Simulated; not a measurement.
# C3H6SSi: energies of removing a hydrogen from a Python script

Aim: energies of removing a hydrogen, for C3H6SSi, run from a script. SMILES: C=C([SiH3])C=S.

All numbers are computed with an electronic-structure code through its Python package. Level of theory: B3LYP/6-31G*.

### 1 The system

Bond lengths: C1–C2 1.288 Å, C2–Si3 1.826 Å, C2–C4 1.495 Å, C4–S5 1.730 Å, C1–H6 1.098 Å, C1–H7 1.127 Å, Si3–H8 1.454 Å, Si3–H9 1.544 Å, Si3–H10 1.500 Å, C4–H11 1.060 Å. Angles (14 of 15 angles, heavy atoms first): C1–C2–Si3 121.3°, C1–C2–C4 125.5°, Si3–C2–C4 113.1°, C2–C4–S5 126.1°, C2–C1–H6 127.7°, C2–C1–H7 122.6°, C2–Si3–H8 112.2°, C2–Si3–H9 111.7°, C2–Si3–H10 110.8°, C2–C4–H11 116.2°, S5–C4–H11 117.0°, H6–C1–H7 109.6°, H8–Si3–H9 109.0°, H8–Si3–H10 106.3°.

The script holds or builds the structure itself.

### 2 The code

File bde_c3h6ssi.py:

```python
"""Cost of removing each kind of hydrogen from C3H6SSi, fragments frozen."""

import dft as az
from ase import Atoms

BASIS_SET = "6-31G*"
XC = "b3lyp"


def total_energy(molecule, charge=0, unpaired=0):
    calc = molecule.calculation().basis(gaussian=BASIS_SET).functional(XC)
    if charge:
        calc = calc.charge(charge)
    if unpaired:
        calc = calc.spin("collinear", total=unpaired)
    return calc.run().report["free_energy_ev"]

def without(molecule, index):
    rest = az.Crystal.molecule()
    for i, site in enumerate(molecule.cartesian_sites):
        if i != index:
            rest = rest.atom(site.symbol, site.position_ang)
    return rest


def main() -> None:
    atoms = Atoms(["C", "C", "Si", "C", "S", "H", "H", "H", "H", "H", "H"], positions=[
        (-0.9293, 1.179, 0.3109),
        (-0.2344, 0.1809, -0.1142),
        (0.9926, -0.6447, 0.956),
        (-0.2805, -0.3825, -1.4984),
        (-1.3738, 0.0877, -2.7545),
        (-0.8859, 1.6554, 1.2987),
        (-1.6864, 1.7111, -0.3331),
        (0.7137, -2.0627, 1.1191),
        (1.0716, 0.0156, 2.3495),
        (2.3664, -0.5523, 0.3601),
        (0.3114, -1.2445, -1.6735),
    ])
    c3h6ssi = az.Crystal.molecule_from_ase(atoms)

    whole = total_energy(c3h6ssi, 0)
    hydrogen = total_energy(az.Crystal.molecule().atom("H", (0, 0, 0)), 0, 1)
    print(f"E(molecule) = {whole:.5f} eV, E(H) = {hydrogen:.5f} eV")
    for index in [6, 9, 10]:
        radical = total_energy(without(c3h6ssi, index), 0, 1)
        print(f"H{index}: homolysis {23.060548 * (radical + hydrogen - whole):.1f} kcal/mol")


if __name__ == "__main__":
    main()
```

### 3 Launch

Launch:

```bash
$ python bde_c3h6ssi.py
```

Log:

```text
E(molecule) = -21919.99606 eV, E(H) = -13.61312 eV
H6: homolysis 114.1 kcal/mol
H9: homolysis 93.3 kcal/mol
H10: homolysis 101.6 kcal/mol
```

It took 35 s on 1 thread of Arm Neoverse V1, shared host; peak memory 0.33 GiB.

### 4 What the script built

Run 5 starts from these 10 atoms:

```xyz
10

C    -0.929    1.179    0.311
C    -0.234    0.181   -0.114
Si    0.993   -0.645    0.956
C    -0.281   -0.383   -1.498
S    -1.374    0.088   -2.755
H    -0.886    1.655    1.299
H    -1.686    1.711   -0.333
H     0.714   -2.063    1.119
H     1.072    0.016    2.349
H     2.366   -0.552    0.360
```

### 5 What each run gave

One row for each of the 5 runs:

```
run   system  unpaired or total moment  energy (eV)  <S²>  SCF cycles  CPU time (s)
  1  C3H6SSi                   not set  -21919.9961  0.00          18           3.8
  2        H                         1     -13.6131  0.75           8          0.05
  3  C3H5SSi                         1  -21901.4360  0.78          45            11
  4  C3H5SSi                         1  -21902.3368  0.76          45            11
  5  C3H5SSi                         1  -21901.9788  0.76          37           9.1
```

Totals carry meaning only in balanced differences at one level of theory.

### 6 Outcome

| quantity | value |
| --- | --- |
| weakest bond to hydrogen among those tried (homolysis) | H9 (counted from 0), 93.3 kcal/mol |
| runs compared | 5 |

The fragments aren't relaxed and zero-point energy is left out, so these aren't bond dissociation enthalpies. All 5 runs converged (8 to 45 cycles). What to keep in mind:
- The geometry is a force-field or estimated start, not a minimum of this method, and the basis set is short of its limit. All parts are taken at fixed geometry, without zero-point energy.
- b3lyp holds the VWN-RPA fit, as in Gaussian; the form of ORCA and Turbomole is b3lyp5.
